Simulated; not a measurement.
# LaSi (CsCl type): from the first guess to the electronic structure, part 2 of 2

Aim: bring LaSi (CsCl type) to zero pressure, then compute its bands, density of states and charges. This structure was made by substitution into a known type, so it needn't be the compound's stable form.

DFT r²SCAN, scalar-relativistic, plane waves, PAW (the target; the first runs use scalar-relativistic PBE). The steps go on from the part before.

## Step 9: Bands and density of states at the final cell

File input.yaml:

```yaml
crystal:
  lattice:
    - [3.7312239563, 0.0, 0.0]
    - [0.0, 3.7312239563, 0.0]
    - [0.0, 0.0, 3.7312239563]
  atoms:
    - { symbol: La, position: [0.0, 0.0, 0.0] }
    - { symbol: Si, position: [0.5, 0.5, 0.5] }
basis:
  ecutwfc: 500
  ecutrho_ratio: 4
kpoints:
  mp_grid: { grid: [10, 10, 10] }
  band_path:
    path:
      - [[0.0, 0.0, 0.0], [0.0, 0.5, 0.0], [0.5, 0.5, 0.0], [0.0, 0.0, 0.0], [0.5, 0.5, 0.5], [0.0, 0.5, 0.0]]
      - [[0.5, 0.5, 0.5], [0.5, 0.5, 0.0]]
    npoints: 14
hamiltonian:
  xc: r2scan
scf:
  occupations: { method: gaussian, width: 0.05 }
  n_extra_bands: 12
output:
  forces: true
  stress: true
  eigenvalues: true
  populations: true
  hubbard: { sites: [{ species: La, l: f }] }
  dos: { projected: true, de: 0.02, nscf_kmesh: { grid: [15, 15, 15] } }
  bader: true
  write_density: true
  write_potential: true
  elf: true
  volumetric_format: npy
```

On the command line:

```sh
$ dft run input.yaml --threads 2 --pin off --max-ram 2662MiB --backend cpu --events-out ev --progress --plain --runs-dir out
```

Log:

```text
Warning: RAYON_NUM_THREADS=2 ignored (pool sized by the plan → 2); use --threads N
La: projections on atomic orbitals take those of the free atom [Kr 4d10] 4f0 5s2 5p6 5d1 6s2, of charge +0.00 (hamiltonian.pseudopotentials.projection_atoms); the dataset's partial waves leave at most 1.9e-5 of an orbital's norm unspanned inside its sphere
scf.n_extra_bands = 12 over 8 filled bands (N_el = 15.0): the run solves 20 bands
Engine: dft, aarch64-unknown-linux-gnu
Pseudopotentials: kind: paw
Pseudopotential: La, paw, valence charge 11, recommended cutoff 500 eV (meta_gga), La.paw
Pseudopotential: Si, paw, valence charge 4, recommended cutoff 500 eV (meta_gga), Si.paw
Functional definition: r2SCAN
  parameter k0 = 0.174
  parameter k1 = 0.065
  parameter a1 = 4.9479
  exchange = r2scan_x(k0 = k0, k1 = k1, a1 = a1)
  correlation = r2scan_c
Crystal: 2 atoms, lattice volume = 51.946 Å³
Basis set: ecut = 500 eV, 1357 PW (Γ), exchange–correlation on 120×120×120 points (64 copies of the dense FFT grid, shifted against one another)
Bands: 20, of which v1, the nominal top of the filled ones, is band 8 counted from 1 (7 counted from 0)
Symmetry: 48 space group operations
Space group: Pm-3m (ITA 221), of the structure as read, at distance tolerance 3.7e-5 Å
k-points: 56 of 1000
Non-local potential: La, projectors of the file, l = 0: 3, l = 1: 2, l = 2: 2, l = 3: 3
Non-local potential: Si, projectors of the file, l = 0: 2, l = 1: 2, l = 2: 2
PAW form: soft (Blöchl's): semilocal exchange-correlation on the pseudo side does not see the compensation charge
PAW frozen core: La, regenerated for the run's functional (the file was generated under x = pbe(κ = 0.804, μ = 0.2195149727645171), c = pbe(β = 0.06672455060314922))
PAW frozen core: Si, regenerated for the run's functional (the file was generated under x = pbe(κ = 0.804, μ = 0.2195149727645171), c = pbe(β = 0.06672455060314922))
PAW one-centre angular grid: La, 974 points (default); XC on 160 Gauss nodes
PAW one-centre angular grid: Si, 302 points (default); XC on 160 Gauss nodes
Initial density: superposition of atomic densities (neutral atoms: chi_scale 0, normalization atom), corrected by the library's trained network
Initial wavefunctions: pseudopotential atomic-orbital guess
Functional: x = r2scan, c = r2scan; τ floored in thin density (d = 2e-4 eV/Å³)
SCF iter   1: F=—  HF=-6904.591439 eV  |F-HF|=—  |Δ(HF+E_count)|=         —  Δρ=7.58e-3  dr2=5.87e-2  dr2_τ=4.81e-3  ethr=1.77e-3  ⟨swp⟩=5.2  Hψ=5361  notcnv=0  defer=57
preconditioner: auto → none  [metal: Δε(μ)=0.028 eV  Ē_g=13.036 eV  σ=0.050 eV  W_gap=0.29  n_scr=6 (ndim 8)  ℏωp=18.6 eV  f_vac=0.000  D(μ)=2.52/eV (n_scr^D=26)  sad-step TF]
SCF iter   2: F=—  HF=-6904.659027 eV  |F-HF|=—  |Δ(HF+E_count)|=   6.76e-2  Δρ=4.96e-3  dr2=2.62e-2  dr2_τ=1.70e-4  ethr=3.91e-4  ⟨swp⟩=3.0  Hψ=2396  notcnv=0  defer=226
SCF iter   3: F=—  HF=-6904.659050 eV  |F-HF|=—  |Δ(HF+E_count)|=   2.27e-5  Δρ=1.74e-3  dr2=3.94e-3  dr2_τ=6.27e-5  ethr=1.75e-4  ⟨swp⟩=2.1  Hψ=1604  notcnv=0  defer=226
SCF iter   4: F=—  HF=-6904.658102 eV  |F-HF|=—  |Δ(HF+E_count)|=   9.48e-4  Δρ=2.86e-4  dr2=3.47e-5  dr2_τ=1.89e-6  ethr=2.63e-5  ⟨swp⟩=2.0  Hψ=1685  notcnv=0  defer=226
SCF iter   5: F=—  HF=-6904.658160 eV  |F-HF|=—  |Δ(HF+E_count)|=   5.81e-5  Δρ=8.34e-5  dr2=2.79e-6  dr2_τ=6.59e-8  ethr=2.31e-7  ⟨swp⟩=2.1  Hψ=1485  notcnv=0  defer=226
SCF iter   6: F=—  HF=-6904.658165 eV  |F-HF|=—  |Δ(HF+E_count)|=   5.45e-6  Δρ=1.15e-5  dr2=1.14e-7  dr2_τ=1.12e-9  ethr=1.86e-8  ⟨swp⟩=2.0  Hψ=1292  notcnv=0  defer=226
SCF iter   7: F=-6904.658165 eV  HF=-6904.658165 eV  |F-HF|=2.47e-10  |Δ(HF+E_count)|=   4.98e-8  Δρ=1.68e-6  dr2=1.86e-9  dr2_τ=3.15e-11  ethr=6.67e-10  ⟨swp⟩=12.7  Hψ=6699  notcnv=0
SCF 1 converged in 7 iterations: F = -6904.658165 eV  dr2 = 1.86e-9
NSCF: frozen V_eff on 86 k-points
NSCF: frozen V_eff on 120 k-points
SCF converged after 7 iterations
Free energy (F): -6904.658165 eV
Harris-Foulkes:  -6904.658165 eV  (|F-HF|=2.47e-10)
Internal energy: -6904.654905 eV  (E = F + TS)
E sigma→0 (E₀):  -6904.656535 eV
Entropy (-TS):   -0.003260 eV (-1.630 meV/atom)
Fermi energy:    10.712937 eV
--- Per-component energies (eV) ---
  E_band       = -34.540735
  E_kinetic    = 230.723020
  E_local      = -336.643133  (includes V_loc(G=0)·N_el)
  E_nonlocal   = 119.758053
  E_hartree    = 108.146281
  E_xc         = -183.116042
  E_vxc        = -209.123955  (∫ρ·V_xc dr)
  E_paw        = -5957.281726  (= ΣΔE_a)
  E_vpaw       = -65.494161  (= ΣTr[D̂ρ^β])
  E_aug_tail   = 0.000005  (compensation charges beyond the density's cutoff)
  E_vtau       = 9.946240  (kinetic-family band-sum trace: ∫τ·v_τ [+ j·A + Jᵃ·Aᵃ] dr)
  E_ewald      = -886.233443
  E_core_change = -0.007921  (= ΣΔE_core)
  E_smearing   = -0.003260  (= −TS)
  E_closure    = -0.000000  (closes the sum)
  Σ components = -6904.658165   (vs F -6904.658165, Δ=0.00e0)
--- Forces (eV/Å), atoms counted from 1 ---
  atom   1  La    -0.00000000     0.00000000     0.00000000
  atom   2  Si     0.00000000    -0.00000000     0.00000000
  max |Σ_I F_I| component: 5.59e-31 eV/Å
--- Stress (GPa, compression-positive) ---
       -0.002445       0.000000       0.000000
        0.000000      -0.002445       0.000000
        0.000000       0.000000      -0.002445
  P = ⅓ Tr σ = -0.0024 GPa (-0.024 kbar)
--- Band table (eV; the first three rows and the last of 56) ---
  k-point 0: bands = ["-23.2747", "-6.2398", "-6.2398", "-6.2398", "1.7865", "9.7857", "9.7857", "11.6110", "11.6110", "11.6110", "13.0159", "13.0159", "13.0159", "13.2829", "14.2022", "14.2022", "14.2022", "14.9927", "14.9927", "14.9927"]
  k-point 1: bands = ["-23.2673", "-6.3406", "-6.2305", "-6.2305", "1.9381", "9.6804", "9.8607", "11.4901", "11.4901", "11.5435", "12.9827", "13.0090", "13.0090", "13.2636", "13.8851", "13.8851", "14.1549", "15.0571", "15.4698", "15.4698"]
  k-point 2: bands = ["-23.2479", "-6.5918", "-6.2060", "-6.2060", "2.3522", "9.0623", "10.0772", "11.1618", "11.1618", "11.8238", "12.8770", "12.9945", "12.9945", "13.2177", "13.5787", "13.5787", "14.2258", "15.2265", "16.2381", "16.2381"]
  k-point 55: bands = ["-23.0526", "-6.8037", "-6.8037", "-6.8037", "4.9218", "6.9443", "6.9443", "6.9443", "13.0418", "13.0418", "13.0418", "13.3387", "13.3387", "13.3387", "13.5442", "16.7439", "16.7439", "16.7439", "17.4905", "17.4905"]
--- Löwdin populations: 2 sites ---
  site symbol       q [e]
     0     La     10.7012
     1     Si      4.2524
  spilling = 0.003093 (of n_electrons = 15.000000)
--- Bader charges: 2 sites ---
  site symbol  charge [e]  shift [e]
     0     La      1.3623     0.0000
     1     Si     -1.3623     0.0000
  estimated error of the sums over rays = 1.9e-4 e
--- Occupation matrices: 1 shell (Löwdin-built; ε = 2.00e-2, provisional) ---
  La0 f_4F: site group Oh (m-3m)
  La0 f_4F -      Tr n = 0.1120  λ = 0.009 0.009 0.009 0.016 0.016 0.016 0.037  [6× z3 0.17 (T1u 0.50) T1u(0.50) | xyz 1.00 (A2u 1.00) A2u(1.00)]
  Tr n, λ and their labels are of the run-group-symmetrised matrices; stabiliser: 96 of 96 elements of G0×{1,Θ} (closed), max defect 8.6e-17 at τ = 4.2e-3
```

Run time: 12 s. Hardware: 2 threads of Arm Neoverse V2, shared host; peak memory 0.48 GiB.

This gives: volume 25.973 Å³/atom, pressure 0.00 GPa, no gap.

Band energies at the corners of the path (eV from the Fermi level), the three nearest on each side:

| point | filled | empty |
| --- | --- | --- |
| Γ | -8.93 -0.93 -0.93 | 0.90 0.90 0.90 |
| X | -3.99 -0.37 -0.37 | 0.23 1.58 2.17 |
| M | -1.51 -1.51 -0.06 | 1.07 2.01 2.01 |
| R | -3.77 -3.77 -3.77 | 2.33 2.33 2.33 |

Bands that cross the Fermi level on the path (counted from 0), with the number of crossings: 7: 9, 8: 2.

Counts of states by energy window, in eV from the Fermi level:

| from | to | total | La 4f | La 5d | Si 3p | Si 3s |
| --- | --- | --- | --- | --- | --- | --- |
| -7 | -6 | 0.28 | 0.01 | 0.06 | 0.01 | 0.20 |
| -6 | -5 | 0.00 | 0.00 | 0.00 | 0.00 | 0.00 |
| -5 | -4 | 0.00 | 0.00 | 0.00 | 0.00 | 0.00 |
| -4 | -3 | 0.54 | 0.00 | 0.20 | 0.27 | 0.01 |
| -3 | -2 | 1.82 | 0.04 | 0.58 | 0.99 | 0.03 |
| -2 | -1 | 1.39 | 0.07 | 0.46 | 0.76 | 0.03 |
| -1 | 0 | 1.15 | 0.09 | 0.42 | 0.54 | 0.04 |
| 0 | 1 | 2.34 | 0.25 | 1.23 | 0.75 | 0.02 |
| 1 | 2 | 1.89 | 0.95 | 0.75 | 0.08 | 0.00 |
| 2 | 3 | 12.73 | 11.34 | 0.96 | 0.19 | 0.04 |
| 3 | 4 | 2.51 | 0.86 | 1.20 | 0.16 | 0.13 |

Below -7 eV the file holds 1.7 more states, down to its end at -10 eV.

The projection uses the shells of the potentials' files: it has no valence p orbitals on La, so such weight is missing from the shares.

Density in a lattice plane of the grid's cell (edges 3.73 and 3.73 Å, at 0.000 of the third edge), which holds La.

Ten even steps from '0' (0.07 e/Å³) to '9' (1.66 e/Å³):
```
889998531000000013589998
999986421000000012468999
999875310000000001357899
887653210000000001235678
554321100000000000112345
222110000000000000001122
110000000000000000000001
000000000000000000000000
000000000000000000000000
000000000000000000000000
000000000000000000000000
000000000000000000000000
110000000000000000000001
222110000000000000001122
554321100000000000112345
887653210000000001235678
999875310000000001357899
999986421000000012468999
889998531000000013589998
888998531000000013589988
```
Columns run along the first of these edges and rows up along the second, over one cell in 24 and 20 even steps from the bottom left corner. Atoms in the plane (fractional): La at (0.00, 0.00).

ELF in the same plane.

Ten even steps from ' ' (0.02) to '@' (0.84):
```
    --**@@@@@@##==..          ..==##@@@@@@**--  
--==**%%@@@@@@**--..          ..--**@@@@@@%%**==
%%%%@@@@@@@@##++::..          ..::++##@@@@@@@@%%
@@@@@@@@@@%%++--..  ..........  ..--++%%@@@@@@@@
@@@@@@%%##++--........::::::........--++##%%@@@@
####**++--::........::------::........::--++**##
----::::........::::----==----::::........::::--
....      ....::::--==========--::::....      ..
          ..::::--====++++++====--::::..        
          ..::----====++++++====----::..        
          ..::::--====++++++====--::::..        
....      ....::::--==========--::::....      ..
----::::........::::----==----::::........::::--
####**++--::........::------::........::--++**##
@@@@@@%%##++--........::::::........--++##%%@@@@
@@@@@@@@@@%%++--..  ..........  ..--++%%@@@@@@@@
%%%%@@@@@@@@##++::..          ..::++##@@@@@@@@%%
--==**%%@@@@@@**--..          ..--**@@@@@@%%**==
    --**@@@@@@##==..          ..==##@@@@@@**--  
    ::++@@@@@@##++..          ..++##@@@@@@++::  
```
Columns run along the first of these edges and rows up along the second, over one cell in 24 and 20 even steps from the bottom left corner. Atoms in the plane (fractional): La at (0.00, 0.00).

Both are smooth fields of the valence electrons: close to the nuclei they are not physical.

The highest ELF values outside the cores: 0.80 in the shell around Si, 1.1 Å from Si.

ELF in the plane through atom 1 (La) and two of its nearest Si neighbours, 7.2 Å on a side, that atom in the middle and its first bond to the right.

Values, 10 rows by 13 columns:
```
0.14 0.75 0.77 0.78 0.65 0.18 0.74 0.70 0.50 0.78 0.56 0.17 0.82
0.17 0.83 0.27 0.46 0.77 0.18 0.76 0.48 0.38 0.70 0.59 0.27 0.82
0.18 0.25 0.67 0.64 0.15 0.13 0.51 0.74 0.79 0.74 0.45 0.13 0.37
0.73 0.70 0.48 0.19 0.05 0.25 0.47 0.26 0.16 0.39 0.62 0.74 0.67
0.49 0.39 0.78 0.44 0.36 0.81 0.39 0.80 0.36 0.44 0.78 0.42 0.49
0.49 0.42 0.78 0.44 0.36 0.80 0.39 0.81 0.36 0.44 0.78 0.39 0.49
0.67 0.74 0.62 0.39 0.16 0.26 0.47 0.25 0.05 0.19 0.48 0.70 0.73
0.37 0.13 0.45 0.74 0.79 0.74 0.51 0.13 0.15 0.64 0.67 0.25 0.18
0.82 0.27 0.59 0.70 0.38 0.48 0.76 0.18 0.77 0.46 0.27 0.83 0.17
0.82 0.17 0.56 0.78 0.50 0.70 0.74 0.18 0.65 0.78 0.77 0.75 0.14
```
Atoms in the plane (Å from the middle): Si (1.1, 3.0), Si (3.2, 0.0), Si (-3.2, 0.0), Si (-1.1, -3.0), La (-2.2, 3.0), La (0.0, 0.0), La (2.2, -3.0).

## Step 10: Results

What follows sums up all 2 parts. Changes of volume or cell count from the first structure of part 1.

| quantity | value |
| --- | --- |
| space group | Pm-3m (No. 221) |
| conventional cell | a = 3.731 Å, b = 3.731 Å, c = 3.731 Å, α = 90.00°, β = 90.00°, γ = 90.00° |
| volume | 25.973 Å³/atom |
| pressure | 0.00 GPa |
| gap | none (metal) |
| states at the Fermi level | about 1.8 (mean within 0.5 eV; 2.8 at the level itself) per eV per cell |
| Bader charges | La +1.36; Si -1.36 e |
| highest ELF outside the cores | 0.80, about 1.1 Å from Si |

What this shows: Over the 6 runs shown the cell moved from 24.50 to 25.97 Å³/atom, a change of +6.0 %, where the pressure is zero within 0.01 GPa. r²SCAN puts the volume about 1 % above the PBE estimate, which also had a coarser mesh. There is no gap at this level of theory; the largest share of the states at the Fermi level is Si 3p (51 % of the projected weight, then La 5d with 34 %). The Bader partition leaves La most positive, at +1.36 e.
